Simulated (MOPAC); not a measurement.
# CH3FSn (SMILES [CH3][Sn][F]) at PM6-D3H4

Aim: the vertical ionisation energy of CH3FSn at PM6-D3H4, from 2 runs. 

Program for the calculation: MOPAC 23.2.5.

5 further runs of the same task are left out: 5 set aside as unsound or not needed.

## 1. The structure to begin with

The species is CH3FSn (6 atoms), meant as a singlet with charge 0. As SMILES, `[CH3][Sn][F]`. The shape was relaxed beforehand at PM6-D3H4.

Bond lengths: C1–Sn2 2.156 Å, Sn2–F3 2.000 Å, C1–H4 1.103 Å, C1–H5 1.103 Å, C1–H6 1.098 Å. Angles: C1–Sn2–F3 94.0°, Sn2–C1–H4 107.9°, Sn2–C1–H5 107.9°, Sn2–C1–H6 110.3°, H4–C1–H5 109.1°, H4–C1–H6 110.8°, H5–C1–H6 110.8°.

## 2. The harmonic vibrations at PM6-D3H4

job.mop reads:

```
THERMO(200,600,200) FORCE PM6-D3H4 AUX(PRECISION=9) THREADS=1


C -0.396857 1 0.421808 1 -0.272822 1
Sn 0.249171 1 -0.607368 1 1.507531 1
F 1.656098 1 -1.662216 1 0.555116 1
H -0.686091 1 -0.338706 1 -1.017597 1
H 0.460042 1 0.998487 1 -0.659782 1
H -1.241235 1 1.084767 1 -0.043863 1
```

Run with:

```console
$ mopac job.mop
```

job.out:

```text
MOPAC v23.2.5
PM6-D3H4 CALCULATION RESULTS
[...]
           Empirical Formula: C H3 Sn F  =     6 atoms
      MOLECULAR POINT GROUP   :   Cs
[...]
 DIPOLE           X         Y         Z       TOTAL
 POINT-CHG.     1.717    -5.179     0.001     5.457
 HYBRID        -2.531     2.192     0.002     3.348
 SUM           -0.813    -2.988     0.003     3.097
          GRADIENT NORM =   0.00829
[...]
         ENERGY IS NOT MEANINGFULL. ZERO POINT ENERGY PRINTED
[...]
 FREQUENCY          -154.29         C 1 -- H 6         +33.6% (-99.9%)      0.1%
[...]
 FREQUENCY           177.00         C 1 -- Sn2         +28.7% (286.1%)      3.6%
[...]
 FREQUENCY          1339.09         C 1 -- H 5         +44.6% ( 57.9%)      1.2%
[...]
 FREQUENCY          2699.63         C 1 -- H 5         +49.3% ( 72.8%)     98.9%
[...]
 FREQUENCY          2707.10         C 1 -- H 6         +65.2% ( 83.8%)     99.2%
[...]
 FREQUENCY          2878.19         C 1 -- H 6         +33.3% ( 54.2%)     98.4%
[...]
   TEMP. (K)   PARTITION FUNCTION   H.O.F.    ENTHALPY  HEAT CAPACITY ENTROPY
                                   KCAL/MOL   CAL/MOLE    CAL/K/MOL  CAL/K/MOL
 298.00  VIB.     0.3965D+01                  1115.3054     7.7063     6.4800
         ROT.     0.6147D+05                   888.2803     2.9808    24.8922
         INT.     0.2437D+06                  2003.5857    10.6871    31.3722
         TRA.     0.1825D+28                  1480.4672     4.9680    40.9780
         TOT.                      -38.704    3484.0529    15.6551    72.3503
 200.00  VIB.     0.2155D+01                   483.6695     5.1494     3.9438
         ROT.     0.3380D+05                   596.1613     2.9808    23.7035
[...]
           FORCE CONSTANT IN CARTESIAN COORDINATES (Millidynes/A)
    ATOM   CHEMICAL       X               Y               Z
   NUMBER   SYMBOL  FORCE CONSTANT  FORCE CONSTANT  FORCE CONSTANT
      1       C        4.302633        5.928288        5.513963
      2      Sn        2.796989        3.463888        0.118165
      3       F        0.177259        3.173670        0.000853
      4       H        0.908521        1.525152        3.003078
      5       H        0.908231        1.525027        3.003493
      6       H        0.978141        3.849771        0.608981
[...]
 * JOB ENDED NORMALLY *
[...]
```

Run time: 0.08 s. Hardware: 1 thread of Intel Xeon 6975P-C (Granite Rapids), shared host.

## 3. The doublet cation: a single-point energy at PM6-D3H4

run.mop reads:

```
PM6-D3H4 CHARGE=1 UHF 1SCF DISP AUX(PRECISION=6) T=10M THREADS=1
job CH3FSn

C     -0.396857 +1     0.421808 +1    -0.272822 +1
Sn     0.249171 +1    -0.607368 +1     1.507531 +1
F      1.656098 +1    -1.662216 +1     0.555116 +1
H     -0.686091 +1    -0.338706 +1    -1.017597 +1
H      0.460042 +1     0.998487 +1    -0.659782 +1
H     -1.241235 +1     1.084767 +1    -0.043863 +1
```

Run with:

```console
$ mopac run.mop
```

run.out:

```text
MOPAC v23.2.5
PM6-D3H4 CALCULATION RESULTS
[...]
           Empirical Formula: C H3 Sn F  =     6 atoms
      MOLECULAR POINT GROUP   :   Cs
[...]
     SCF FIELD WAS ACHIEVED
[...]
                              SUM =        158.33647 KCAL/MOL = FINAL HEAT OF FORMATION
          TOTAL ENERGY            =       -699.91813 EV
          ELECTRONIC ENERGY       =      -1374.75331 EV
          CORE-CORE REPULSION     =        674.83518 EV
          COSMO AREA              =        108.81 SQUARE ANGSTROMS
          COSMO VOLUME            =         98.79 CUBIC ANGSTROMS
          IONIZATION POTENTIAL    =         14.796306 EV
          ALPHA SOMO LUMO (EV)    =        -14.796 -6.303
          BETA  SOMO LUMO (EV)    =        -16.608 -8.472
          NO. OF ALPHA ELECTRONS  =          9
          NO. OF BETA  ELECTRONS  =          8
          MOLECULAR WEIGHT        =        152.7231         POINT GROUP:  Cs
[...]
                             CARTESIAN COORDINATES
   1    C       -0.396857000     0.421808000    -0.272822000
   2   Sn        0.249171000    -0.607368000     1.507531000
   3    F        1.656098000    -1.662216000     0.555116000
   4    H       -0.686091000    -0.338706000    -1.017597000
   5    H        0.460042000     0.998487000    -0.659782000
   6    H       -1.241235000     1.084767000    -0.043863000
           Empirical Formula: C H3 Sn F  =     6 atoms
      MOLECULAR POINT GROUP   :   Cs
[...]
              NET ATOMIC CHARGES AND DIPOLE CONTRIBUTIONS
  ATOM NO.   TYPE          CHARGE      No. of ELECS.   s-Pop       p-Pop
    1          C          -0.751130        4.7511     1.14296     3.60817
    2         Sn           1.576532        2.4235     1.47965     0.94382
    3          F          -0.492001        7.4920     1.98045     5.51155
    4          H           0.227924        0.7721     0.77208
    5          H           0.226814        0.7732     0.77319
    6          H           0.211862        0.7881     0.78814
 DIPOLE           X         Y         Z       TOTAL
 POINT-CHG.    -3.831     2.674     3.409     5.784
 HYBRID         0.633    -0.419    -0.642     0.994
 SUM           -3.198     2.255     2.767     4.793
[...]
                    (S**2)  =    0.754339
[...]
 * JOB ENDED NORMALLY *
[...]
```

Run time: 0.04 s. Hardware: 1 thread of Intel Xeon 6975P-C (Granite Rapids), shared host.

## 4. Summary of results

Level: PM6-D3H4.

```
                                          quantity                  value
                run 2, PM6-D3H4: heat of formation         -38.7 kcal/mol
       run 2, PM6-D3H4: lowest harmonic wavenumber  154i cm⁻¹ (imaginary)
      run 2, PM6-D3H4: highest harmonic wavenumber              2878 cm⁻¹
                      doublet cation: total energy           -25.72152 Eh
        doublet cation: HOMO energy (over α and β)              -14.80 eV
        doublet cation: LUMO energy (over α and β)               -8.47 eV
                 doublet cation: dispersion energy           -0.71 kJ/mol
                 doublet cation: heat of formation         158.3 kcal/mol
                              doublet cation: ⟨S²⟩                  0.754
vertical ionisation energy (to the doublet cation)               8.544 eV
```

Removing an electron at fixed nuclei costs 8.54 eV (824 kJ/mol). 1 mode is imaginary (lowest 154i cm⁻¹): a first-order saddle point.
